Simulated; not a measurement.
# NbAl2F3: from a guess to a relaxed structure, part 2 of 2

The task: take a trial cell of NbAl2F3 to zero force and stress.

DFT PBE, scalar-relativistic, plane waves, PAW.

## (4) Relaxation on the finer mesh

The end of the coarse run is made exact in the group found at a tolerance of 0.06 Å and reduced to its primitive cell. The moments had died out, so spin is switched off.

input.yaml reads:

```yaml
crystal:
  lattice:
    - [5.0309077826, 0.0, 0.0]
    - [-2.5154538913, 4.3568939438, 0.0]
    - [0.0, 0.0, 3.623545238]
  atoms:
    - { symbol: Al, position: [0.3333333333, 0.6666666667, 0.0] }
    - { symbol: Al, position: [0.6666666667, 0.3333333333, 0.0] }
    - { symbol: Nb, position: [0.0, 0.0, 0.0] }
    - { symbol: F, position: [0.5, 0.0, 0.5] }
    - { symbol: F, position: [0.5, 0.5, 0.5] }
    - { symbol: F, position: [0.0, 0.5, 0.5] }
basis:
  ecutwfc: 420
kpoints:
  mp_grid: { grid: [12, 12, 10] }
hamiltonian:
  xc: pbe
scf:
  occupations: { method: gaussian, width: 0.1 }
output:
  forces: true
  stress: true
  eigenvalues: true
relax:
  adjacent_minimum: "off"
  f_tol: 0.01
  max_steps: 80
  cell: { stress_tol: 0.05 }
```

The run is started by

```sh
> dft run input.yaml --threads 1 --pin off --max-ram 2560MiB --backend cpu --events-out ev --progress --plain --runs-dir out
```

Log:

```text
Warning: RAYON_NUM_THREADS=1 ignored (pool sized by the plan → 1); use --threads N
Engine: dft, aarch64-unknown-linux-gnu
Pseudopotentials: kind: paw
Pseudopotential: Al, paw, valence charge 3, recommended cutoff 420 eV (normal), Al.paw
Pseudopotential: Nb, paw, valence charge 13, recommended cutoff 420 eV (normal), Nb.paw
Pseudopotential: F, paw, valence charge 7, recommended cutoff 420 eV (normal), F.paw
Functional definition: PBE
  parameter kappa = 0.804
  parameter beta = 0.06672455060314922
  exchange = pbe_x(kappa = kappa, mu = beta*pi^2/3)
  correlation = pbe_c(beta = beta)
Crystal: 6 atoms, lattice volume = 79.425 Å³
Basis set: ecut = 420 eV, 1543 PW (Γ), exchange–correlation on 72×72×50 points (8 copies of the dense FFT grid, shifted against one another)
Bands: 26, of which v1, the nominal top of the filled ones, is band 20 counted from 1 (19 counted from 0)
Symmetry: 24 space group operations
Space group: P6/mmm (ITA 191), of the structure as read, at distance tolerance 4.3e-5 Å
k-points: 114 of 1440
Non-local potential: Al, projectors of the file, l = 0: 2, l = 1: 2, l = 2: 1
Non-local potential: Nb, projectors of the file, l = 0: 3, l = 1: 2, l = 2: 2, l = 3: 1
Non-local potential: F, projectors of the file, l = 0: 2, l = 1: 2, l = 2: 1
PAW form: soft (Blöchl's): semilocal exchange-correlation on the pseudo side does not see the compensation charge
PAW one-centre angular grid: Al, 110 points (default); XC on 64 Gauss nodes
PAW one-centre angular grid: Nb, 590 points (default); XC on 64 Gauss nodes
PAW one-centre angular grid: F, 110 points (default); XC on 64 Gauss nodes
Initial density: superposition of atomic densities (neutral atoms: chi_scale 0, normalization atom), corrected by the library's trained network
Initial wavefunctions: pseudopotential atomic-orbital guess
Functional: x = pbe(κ = 0.804, μ = 0.2195149727645171), c = pbe(β = 0.06672455060314922)
SCF iter   1: F=—  HF=-8049.130705 eV  |F-HF|=—  |Δ(HF+E_count)|=         —  Δρ=1.51e-2  dr2=1.63e-1  ethr=1.77e-3  ⟨swp⟩=5.6  Hψ=13706  notcnv=0
preconditioner: auto → Kerker (q_TF=auto, 2.434 Å⁻¹)  [metal: Δε(μ)=0.009 eV  Ē_g=7.143 eV  σ=0.100 eV  W_gap=0.05  n_scr=20 (ndim 8)  ℏωp=21.2 eV  f_vac=0.000  D(μ)=3.92/eV (n_scr^D=32)]
SCF iter   2: F=—  HF=-8049.105796 eV  |F-HF|=—  |Δ(HF+E_count)|=   2.49e-2  Δρ=6.50e-3  dr2=3.82e-2  ethr=4.07e-4  ⟨swp⟩=1.1  Hψ=3883  notcnv=0
SCF iter   3: F=—  HF=-8049.101910 eV  |F-HF|=—  |Δ(HF+E_count)|=   3.89e-3  Δρ=1.73e-3  dr2=3.46e-3  ethr=9.56e-5  ⟨swp⟩=1.6  Hψ=2947  notcnv=0
SCF iter   4: F=—  HF=-8049.101896 eV  |F-HF|=—  |Δ(HF+E_count)|=   1.44e-5  Δρ=4.88e-4  dr2=1.30e-4  ethr=8.66e-6  ⟨swp⟩=1.9  Hψ=3089  notcnv=0
SCF iter   5: F=—  HF=-8049.101903 eV  |F-HF|=—  |Δ(HF+E_count)|=   7.37e-6  Δρ=1.34e-4  dr2=1.85e-5  ethr=3.24e-7  ⟨swp⟩=2.2  Hψ=4549  notcnv=0
SCF iter   6: F=—  HF=-8049.101894 eV  |F-HF|=—  |Δ(HF+E_count)|=   9.28e-6  Δρ=3.31e-5  dr2=1.41e-6  ethr=4.63e-8  ⟨swp⟩=2.8  Hψ=4820  notcnv=0  defer=5
SCF iter   7: F=—  HF=-8049.101894 eV  |F-HF|=—  |Δ(HF+E_count)|=   1.63e-7  Δρ=9.38e-6  dr2=1.23e-7  ethr=3.53e-9  ⟨swp⟩=2.6  Hψ=5025  notcnv=0  defer=5
SCF iter   8: F=-8049.101894 eV  HF=-8049.101894 eV  |F-HF|=1.46e-9  |Δ(HF+E_count)|=   1.71e-9  Δρ=2.09e-6  dr2=6.02e-9  ethr=2.50e-10  ⟨swp⟩=7.5  Hψ=10519  notcnv=0
SCF 1 converged in 8 iterations: F = -8049.101894 eV  dr2 = 6.02e-9
relax step   1: F+E_penalty+E_count = -8049.10189351 eV  Δ(F+E_penalty+E_count) = +0.000e0 eV  max|allowed force component| = 3.701e-17 eV/Å  Δτ_max = 0.0000 Å  P = +0.006 GPa  Ω = 79.425 Å³  (8 SCF iters, dr2 threshold 1.00e-7 eV, accepted)
Crystal: 6 atoms, lattice volume = 79.213 Å³
Basis set: ecut = 420 eV, 1555 PW (Γ), exchange–correlation on 72×72×50 points (8 copies of the dense FFT grid, shifted against one another)
Initial density: handed on by an earlier stage of this run
Initial wavefunctions: those handed on with the density
iter 1 solved again at ethr=1.06e-5 eV; its pass at ethr=3.10e-3 eV (dr2=4.25e-3 eV) is discarded
SCF iter   1: F=—  HF=-8049.104684 eV  |F-HF|=—  |Δ(HF+E_count)|=         —  Δρ=1.59e-3  dr2=4.61e-3  ethr=1.06e-5  ⟨swp⟩=2.0  Hψ=14588  notcnv=0
preconditioner: auto → Kerker (q_TF=auto, 2.435 Å⁻¹)  [metal: Δε(μ)=0.011 eV  Ē_g=7.040 eV  σ=0.100 eV  W_gap=0.06  n_scr=20 (ndim 8)  ℏωp=21.3 eV  f_vac=0.000  D(μ)=3.96/eV (n_scr^D=32)]
SCF iter   2: F=—  HF=-8049.104019 eV  |F-HF|=—  |Δ(HF+E_count)|=   6.65e-4  Δρ=7.61e-4  dr2=1.15e-3  ethr=1.06e-5  ⟨swp⟩=1.0  Hψ=2964  notcnv=0
SCF iter   3: F=—  HF=-8049.103802 eV  |F-HF|=—  |Δ(HF+E_count)|=   2.18e-4  Δρ=1.60e-4  dr2=4.42e-5  ethr=2.87e-6  ⟨swp⟩=1.0  Hψ=2967  notcnv=0
SCF iter   4: F=—  HF=-8049.103763 eV  |F-HF|=—  |Δ(HF+E_count)|=   3.83e-5  Δρ=5.45e-5  dr2=2.51e-6  ethr=1.11e-7  ⟨swp⟩=1.1  Hψ=2979  notcnv=0
iter 5 did not close the SCF: its close was put off for the readings that it lacked (scf_convergence_deferred on its scf_iter line)
SCF iter   5: F=-8049.103763 eV  HF=-8049.103763 eV  |F-HF|=2.52e-7  |Δ(HF+E_count)|=   7.56e-8  Δρ=2.59e-5  dr2=4.30e-7  ethr=6.26e-9  ⟨swp⟩=2.3  Hψ=4840  notcnv=0
SCF iter   6: F=-8049.103763 eV  HF=-8049.103763 eV  |F-HF|=3.42e-9  |Δ(HF+E_count)|=   8.11e-9  Δρ=6.13e-6  dr2=2.86e-8  ethr=1.07e-9  ⟨swp⟩=2.1  Hψ=10614  notcnv=0
SCF 2 converged in 6 iterations: F = -8049.103763 eV  dr2 = 2.86e-8
relax step   2: F+E_penalty+E_count = -8049.10376310 eV  Δ(F+E_penalty+E_count) = -1.870e-3 eV  max|allowed force component| = 3.701e-17 eV/Å  Δτ_max = 0.0000 Å  P = +0.237 GPa  Ω = 79.213 Å³  energy of the carried Pulay correction = +7.804e-4 eV  (6 SCF iters, dr2 threshold 6.00e-7 eV, accepted)
Crystal: 6 atoms, lattice volume = 79.447 Å³
iter 1 solved again at ethr=4.35e-6 eV; its pass at ethr=3.10e-3 eV (dr2=1.74e-3 eV) is discarded
SCF iter   1: F=—  HF=-8049.103503 eV  |F-HF|=—  |Δ(HF+E_count)|=         —  Δρ=9.54e-4  dr2=1.77e-3  ethr=4.35e-6  ⟨swp⟩=1.0  Hψ=11753  notcnv=0
preconditioner: auto → Kerker (q_TF=auto, 2.433 Å⁻¹)  [metal: Δε(μ)=0.002 eV  Ē_g=7.026 eV  σ=0.100 eV  W_gap=0.01  n_scr=20 (ndim 8)  ℏωp=21.2 eV  f_vac=0.000  D(μ)=4.08/eV (n_scr^D=44)]
SCF iter   2: F=—  HF=-8049.103335 eV  |F-HF|=—  |Δ(HF+E_count)|=   1.68e-4  Δρ=4.78e-4  dr2=5.92e-4  ethr=4.35e-6  ⟨swp⟩=1.0  Hψ=2964  notcnv=0
SCF iter   3: F=—  HF=-8049.103237 eV  |F-HF|=—  |Δ(HF+E_count)|=   9.77e-5  Δρ=1.33e-4  dr2=3.77e-5  ethr=1.48e-6  ⟨swp⟩=1.8  Hψ=3100  notcnv=0
SCF iter   4: F=—  HF=-8049.103192 eV  |F-HF|=—  |Δ(HF+E_count)|=   4.54e-5  Δρ=5.54e-5  dr2=2.70e-6  ethr=9.41e-8  ⟨swp⟩=2.4  Hψ=4066  notcnv=0
iter 5 did not close the SCF: its close was put off for the readings that it lacked (scf_convergence_deferred on its scf_iter line)
SCF iter   5: F=-8049.103191 eV  HF=-8049.103191 eV  |F-HF|=3.42e-8  |Δ(HF+E_count)|=   8.40e-7  Δρ=1.27e-5  dr2=1.44e-7  ethr=6.75e-9  ⟨swp⟩=2.2  Hψ=4364  notcnv=0
SCF iter   6: F=-8049.103191 eV  HF=-8049.103191 eV  |F-HF|=1.66e-9  |Δ(HF+E_count)|=   4.05e-9  Δρ=3.32e-6  dr2=6.63e-9  ethr=3.60e-10  ⟨swp⟩=2.3  Hψ=10343  notcnv=0
SCF 3 converged in 6 iterations: F = -8049.103191 eV  dr2 = 6.63e-9
relax step   3: F+E_penalty+E_count = -8049.10319092 eV  Δ(F+E_penalty+E_count) = +5.722e-4 eV  max|allowed force component| = 5.551e-17 eV/Å  Δτ_max = 0.0000 Å  P = -0.068 GPa  Ω = 79.447 Å³  energy of the carried Pulay correction = +7.942e-5 eV  (6 SCF iters, dr2 threshold 2.15e-7 eV, accepted)
Crystal: 6 atoms, lattice volume = 79.395 Å³
iter 1 solved again at ethr=2.45e-7 eV; its pass at ethr=3.10e-3 eV (dr2=9.81e-5 eV) is discarded
SCF iter   1: F=—  HF=-8049.103409 eV  |F-HF|=—  |Δ(HF+E_count)|=         —  Δρ=2.23e-4  dr2=9.99e-5  ethr=2.45e-7  ⟨swp⟩=1.0  Hψ=11748  notcnv=0
preconditioner: auto → Kerker (q_TF=auto, 2.434 Å⁻¹)  [metal: Δε(μ)=0.002 eV  Ē_g=7.014 eV  σ=0.100 eV  W_gap=0.01  n_scr=20 (ndim 8)  ℏωp=21.2 eV  f_vac=0.000  D(μ)=3.99/eV (n_scr^D=32)]
SCF iter   2: F=—  HF=-8049.103366 eV  |F-HF|=—  |Δ(HF+E_count)|=   4.31e-5  Δρ=1.13e-4  dr2=3.38e-5  ethr=2.45e-7  ⟨swp⟩=1.0  Hψ=2964  notcnv=0
SCF iter   3: F=—  HF=-8049.103359 eV  |F-HF|=—  |Δ(HF+E_count)|=   6.51e-6  Δρ=3.02e-5  dr2=1.90e-6  ethr=8.45e-8  ⟨swp⟩=1.8  Hψ=3100  notcnv=0
SCF iter   4: F=—  HF=-8049.103358 eV  |F-HF|=—  |Δ(HF+E_count)|=   8.78e-7  Δρ=1.25e-5  dr2=1.51e-7  ethr=4.75e-9  ⟨swp⟩=2.2  Hψ=4004  notcnv=0
iter 5 did not close the SCF: its close was put off for the readings that it lacked (scf_convergence_deferred on its scf_iter line)
SCF iter   5: F=-8049.103358 eV  HF=-8049.103358 eV  |F-HF|=1.98e-9  |Δ(HF+E_count)|=   4.83e-8  Δρ=2.90e-6  dr2=7.79e-9  ethr=3.78e-10  ⟨swp⟩=2.2  Hψ=4411  notcnv=0
SCF iter   6: F=-8049.103358 eV  HF=-8049.103358 eV  |F-HF|=9.28e-11  |Δ(HF+E_count)|=  3.87e-10  Δρ=7.23e-7  dr2=3.44e-10  ethr=1.95e-11  ⟨swp⟩=2.1  Hψ=9754  notcnv=0
SCF 4 converged in 6 iterations: F = -8049.103358 eV  dr2 = 3.44e-10
relax step   4: F+E_penalty+E_count = -8049.10335815 eV  Δ(F+E_penalty+E_count) = -1.672e-4 eV  max|allowed force component| = 3.701e-17 eV/Å  Δτ_max = 0.0000 Å  P = -0.000 GPa  Ω = 79.395 Å³  energy of the carried Pulay correction = +2.342e-4 eV  (6 SCF iters, dr2 threshold 2.14e-8 eV, accepted)
Initial wavefunctions: pseudopotential atomic-orbital guess (no wavefunctions were taken with the density)
iter 1 solved again at ethr=1.49e-7 eV; its pass at ethr=3.10e-3 eV (dr2=5.97e-5 eV) is discarded
SCF iter   1: F=—  HF=-8049.103253 eV  |F-HF|=—  |Δ(HF+E_count)|=         —  Δρ=4.97e-5  dr2=1.64e-7  ethr=1.49e-7  ⟨swp⟩=2.7  Hψ=20494  notcnv=0
preconditioner: auto → Kerker (q_TF=auto, 2.434 Å⁻¹)  [metal: Δε(μ)=0.003 eV  Ē_g=7.017 eV  σ=0.100 eV  W_gap=0.02  n_scr=20 (ndim 8)  ℏωp=21.2 eV  f_vac=0.000  D(μ)=4.01/eV (n_scr^D=32)]
SCF iter   2: F=—  HF=-8049.103222 eV  |F-HF|=—  |Δ(HF+E_count)|=   3.17e-5  Δρ=2.52e-5  dr2=4.08e-8  ethr=4.10e-10  ⟨swp⟩=2.0  Hψ=4896  notcnv=0
SCF iter   3: F=—  HF=-8049.103223 eV  |F-HF|=—  |Δ(HF+E_count)|=   1.25e-6  Δρ=1.53e-6  dr2=1.99e-9  ethr=1.02e-10  ⟨swp⟩=2.0  Hψ=4538  notcnv=0
SCF iter   4: F=—  HF=-8049.103223 eV  |F-HF|=—  |Δ(HF+E_count)|=   1.38e-9  Δρ=5.30e-7  dr2=5.52e-10  ethr=4.96e-12  ⟨swp⟩=1.1  Hψ=2974  notcnv=0
iter 5 did not close the SCF: its close was put off for the readings that it lacked (scf_convergence_deferred on its scf_iter line)
SCF iter   5: F=-8049.103223 eV  HF=-8049.103223 eV  |F-HF|=5.46e-12  |Δ(HF+E_count)|=  3.46e-11  Δρ=1.19e-7  dr2=1.67e-11  ethr=1.38e-12  ⟨swp⟩=2.0  Hψ=3193  notcnv=0
SCF iter   6: F=-8049.103223 eV  HF=-8049.103223 eV  |F-HF|=9.09e-13  |Δ(HF+E_count)|=  1.82e-12  Δρ=4.56e-8  dr2=1.78e-12  ethr=1.00e-12  ⟨swp⟩=2.1  Hψ=8598  notcnv=0
SCF 5 converged in 6 iterations: F = -8049.103223 eV  dr2 = 1.78e-12
relax step   5: F+E_penalty+E_count = -8049.10322303 eV  Δ(F+E_penalty+E_count) = +1.351e-4 eV  max|allowed force component| = 3.701e-17 eV/Å  Δτ_max = 0.0000 Å  P = -0.003 GPa  Ω = 79.395 Å³  stress off target by 3.28e-2 GPa  SCF on the basis re-selected at this cell (its energy is not comparable with the rows above)  (6 SCF iters)
basis re-selected at this cell: Δ(F+E_penalty+E_count) = +1.351e-4 eV, ΔP = -0.003 GPa vs the last step (what re-selecting the basis moved, of the pressure what is left beyond the Pulay correction that the steps carried, after the strain that the cell walked since its last selection, with what the two solves' SCF thresholds leave and, on support functions, any second-order correction that the steps lacked; it is no measure of the basis error at this ecutwfc). This SCF's stress stands 3.28e-2 GPa from its target on what of the cell is left free (relax.cell.stress_tol is 5.00e-2 GPa) and its largest allowed force component is 3.70e-17 eV/Å (relax.f_tol is 1.00e-2 eV/Å): within both
SCF converged after 6 iterations
Free energy (F): -8049.103223 eV
Harris-Foulkes:  -8049.103223 eV  (|F-HF|=9.09e-13)
Internal energy: -8049.083176 eV  (E = F + TS)
E sigma→0 (E₀):  -8049.093200 eV
Entropy (-TS):   -0.020047 eV (-3.341 meV/atom)
Fermi energy:    9.544847 eV
--- Per-component energies (eV) ---
  E_band       = -192.311112
  E_kinetic    = 1056.018938
  E_local      = -2689.508383  (includes V_loc(G=0)·N_el)
  E_nonlocal   = 362.804541
  E_hartree    = 981.755002
  E_xc         = -491.084938
  E_vxc        = -573.424804  (∫ρ·V_xc dr)
  E_paw        = -4608.440538  (= ΣΔE_a)
  E_vpaw       = -311.717471  (= ΣTr[D̂ρ^β])
  E_aug_tail   = 0.006113  (compensation charges beyond the density's cutoff)
  E_ewald      = -2660.633911
  E_smearing   = -0.020047  (= −TS)
  E_closure    = -0.000000  (closes the sum)
  Σ components = -8049.103223   (vs F -8049.103223, Δ=0.00e0)
--- Forces (eV/Å), atoms counted from 1 ---
  atom   1  Al     0.00000000     0.00000000     0.00000000
  atom   2  Al    -0.00000000    -0.00000000     0.00000000
  atom   3  Nb     0.00000000     0.00000000     0.00000000
  atom   4  F      0.00000000     0.00000000     0.00000000
  atom   5  F      0.00000000     0.00000000     0.00000000
  atom   6  F      0.00000000     0.00000000     0.00000000
  max |Σ_I F_I| component: 1.16e-29 eV/Å
--- Stress (GPa, compression-positive) ---
       -0.021030      -0.000000       0.000000
       -0.000000      -0.021030       0.000000
        0.000000       0.000000       0.032848
  P = ⅓ Tr σ = -0.0031 GPa (-0.031 kbar)
--- Band table (eV; the first three rows and the last of 114) ---
  k-point 0: bands = ["-45.7530", "-22.1018", "-21.6762", "-21.6762", "-15.4624", "-14.5634", "-14.5634", "0.8106", "2.1986", "2.6446", "2.6446", "3.4490", "3.4490", "3.5770", "5.0459", "5.2071", "5.2071", "7.5897", "7.5897", "8.0585", "10.2406", "10.2406", "12.2730", "12.9110", "12.9110", "14.4750"]
  k-point 1: bands = ["-45.7526", "-22.1099", "-21.6754", "-21.6754", "-15.4536", "-14.5600", "-14.5600", "0.8445", "1.6448", "2.6475", "2.6475", "3.3136", "3.3136", "4.2512", "5.0492", "5.2070", "5.2070", "7.7682", "7.7682", "8.2377", "10.2249", "10.2249", "11.9292", "12.8024", "12.8024", "14.5408"]
  k-point 2: bands = ["-45.7514", "-22.1309", "-21.6734", "-21.6734", "-15.4305", "-14.5508", "-14.5508", "0.8597", "0.9358", "2.6550", "2.6550", "3.0014", "3.0014", "5.0583", "5.2067", "5.2067", "5.3828", "8.1934", "8.1934", "8.7536", "10.1942", "10.1942", "11.2121", "12.5198", "12.5198", "14.6357"]
  k-point 113: bands = ["-45.7482", "-22.1834", "-21.6710", "-21.6710", "-14.9737", "-14.9737", "-14.5324", "1.0347", "1.0347", "2.2997", "2.6597", "2.6597", "3.1061", "4.1772", "4.1772", "4.7179", "8.1386", "8.4075", "8.4075", "9.5412", "9.5412", "10.1805", "10.1805", "12.1972", "13.5452", "15.4224"]
--- Relaxed structure (4 steps of the walk, 4 accepted, 1 SCFs on fresh bases) ---
  F+E_penalty+E_count = -8049.10322303 eV   max|allowed force component| = 3.701e-17 eV/Å   (the final SCF, on the basis selected at the relaxed cell)
  cell:  # Å, volume = 79.3951 Å³
    - [5.017816607310033, 0.0, 0.0]
    - [-2.5089083036550166, 4.345556653461934, 0.0]
    - [0.0, 0.0, 3.641108537245187]
  atoms:
    - { symbol: Al, position: [0.33333333333333315, 0.6666666666666665, 0.0] }
    - { symbol: Al, position: [0.6666666666666667, 0.3333333333333332, 0.0] }
    - { symbol: Nb, position: [-3.9270716773563994e-35, -2.1104433919383116e-36, 0.0] }
    - { symbol: F, position: [0.5, -6.945277344378814e-36, 0.49999999999999994] }
    - { symbol: F, position: [0.5, 0.49999999999999994, 0.49999999999999994] }
    - { symbol: F, position: [-2.7755575615628914e-17, 0.49999999999999994, 0.49999999999999994] }
```

Run time: 64 s. Hardware: 1 thread of Arm Neoverse V1, shared host; peak memory 0.47 GiB.

Step by step:

| step | energy from step 1 (eV/cell) | largest force component (eV/Å) | pressure (GPa) | volume (Å³) |
| --- | --- | --- | --- | --- |
| 1 | 0.0000 | 0.0000 | 0.01 | 79.42 |
| 2 | -0.0019 | 0.0000 | 0.24 | 79.21 |
| 3 | -0.0013 | 0.0000 | -0.07 | 79.45 |
| 4 | -0.0015 | 0.0000 | 0.00 | 79.40 |
| 5 | -0.0013 | 0.0000 | 0.00 | 79.40 |

Step 1 is the start. Step 5 repeats the geometry before it on a plane-wave basis chosen anew for that cell, so its energy need not be comparable with the rows above.

|  | before | after | change |
| --- | --- | --- | --- |
| a (Å) | 5.031 | 5.018 | -0.3 % |
| b (Å) | 5.031 | 5.018 | -0.3 % |
| c (Å) | 3.624 | 3.641 | +0.5 % |
| volume (Å³/atom) | 13.24 | 13.23 | 0.0 % |
| shortest distance (Å) | 2.322 | 2.327 | +0.2 % |
| space group (0.01 Å) | P6/mmm | P6/mmm | same |

The run keeps the 24 symmetry operations of the start, so it could not have lowered the symmetry.

## (5) Changing settings: spin_polarized true

Edit input.yaml of step 4 so:

```diff
@@ -2,5 +2,5 @@
   lattice:
-    - [5.0309077826, 0.0, 0.0]
-    - [-2.5154538913, 4.3568939438, 0.0]
-    - [0.0, 0.0, 3.623545238]
+    - [5.0178166073, 0.0, 0.0]
+    - [-2.5089083037, 4.3455566535, 0.0]
+    - [0.0, 0.0, 3.6411085372]
   atoms:
@@ -22,8 +22,5 @@
   forces: true
+  eigenvalues: true
   stress: true
-  eigenvalues: true
-relax:
-  adjacent_minimum: "off"
-  f_tol: 0.01
-  max_steps: 80
-  cell: { stress_tol: 0.05 }
+magnetization:
+  spin_polarized: true
```

The run is started by

```sh
> dft run input.yaml --threads 1 --pin off --max-ram 2560MiB --backend cpu --events-out ev --progress --plain --runs-dir out
```

Log (excerpt; [...] marks lines left out):

```text
Warning: RAYON_NUM_THREADS=1 ignored (pool sized by the plan → 1); use --threads N
band count auto-derived: 28 (N_el = 40.0; filled up to band 20; 26 by the electrons, moments and atoms)
[...]
Pseudopotentials: kind: paw
Pseudopotential: Al, paw, valence charge 3, recommended cutoff 420 eV (normal), Al.paw
Pseudopotential: Nb, paw, valence charge 13, recommended cutoff 420 eV (normal), Nb.paw
Pseudopotential: F, paw, valence charge 7, recommended cutoff 420 eV (normal), F.paw
Functional definition: PBE
[...]
Crystal: 6 atoms, lattice volume = 79.395 Å³
Basis set: ecut = 420 eV, 1555 PW (Γ), exchange–correlation on 72×72×50 points (8 copies of the dense FFT grid, shifted against one another)
Bands: 28, of which v1, the nominal top of the filled ones, is band 20 counted from 1 (19 counted from 0)
Symmetry: 24 space group operations
[...]
Free energy (F): -8049.104851 eV
[...]
E sigma→0 (E₀):  -8049.096774 eV
Entropy (-TS):   -0.016155 eV (-2.692 meV/atom)
Fermi energy:    9.539681 eV
[...]
--- Forces (eV/Å), atoms counted from 1 ---
  atom   1  Al     0.00000000    -0.00000000     0.00000000
  atom   2  Al    -0.00000000     0.00000000    -0.00000000
  atom   3  Nb     0.00000000     0.00000000    -0.00000000
  atom   4  F      0.00000000     0.00000000     0.00000000
  atom   5  F     -0.00000000     0.00000000     0.00000000
  atom   6  F     -0.00000000     0.00000000    -0.00000000
[...]
--- Stress (GPa, compression-positive) ---
        0.058005      -0.000000       0.000000
       -0.000000       0.058005       0.000000
        0.000000       0.000000       0.018741
  P = ⅓ Tr σ = 0.0449 GPa (0.449 kbar)
--- Band table (eV; the first three rows and the last of 228) ---
[... band rows left out ...]
[...]
```

Run time: 63 s. Hardware: 1 thread of Arm Neoverse V1, shared host; peak memory 0.6 GiB.

```
    run     ending  energy change  pressure (GPa)  gap (eV)  abs. moment (μB)  force (eV/Å)  cycles  time
 step 4  converged              0             0.0      0.00              0.00          0.00       -  64 s
variant  converged  -0.3 meV/atom             0.0      0.00              0.34          0.00      24  63 s
```

Changing the spin polarisation moves the energy by -0.3 meV/atom, and the absolute moment goes from 0.00 to 0.34 μB. The runs ended in different states; this one is the lower.

## (6) Results

This closing draws on all 2 parts. Changes of volume or cell count from the first structure of part 1.

| quantity | value |
| --- | --- |
| symmetry at the end (tolerance 0.05 Å) | space group P6/mmm (No. 191) |
| conventional cell | a = 5.018 Å, b = 5.018 Å, c = 3.641 Å, α = 90.00°, β = 90.00°, γ = 120.00° |
| volume | 13.23 Å³/atom |
| energy over the elements (uncorrected; H, N, O, F and Cl as molecules) | -0.84 eV/atom |
| gap on the mesh | none (metal) |

The space group P6/mmm (No. 191) is kept, and the volume per atom grows by 1.6 % from the first guess. It lies below the elements, which doesn't yet make it stable: competing phases were not computed in this session. No finished test with a distortion of lower symmetry is shown, so the end may be a saddle point. Some metallic runs here have no spin polarisation while others do; where cell and settings agree, the difference is what magnetism gains. Other magnetic orders were not searched.
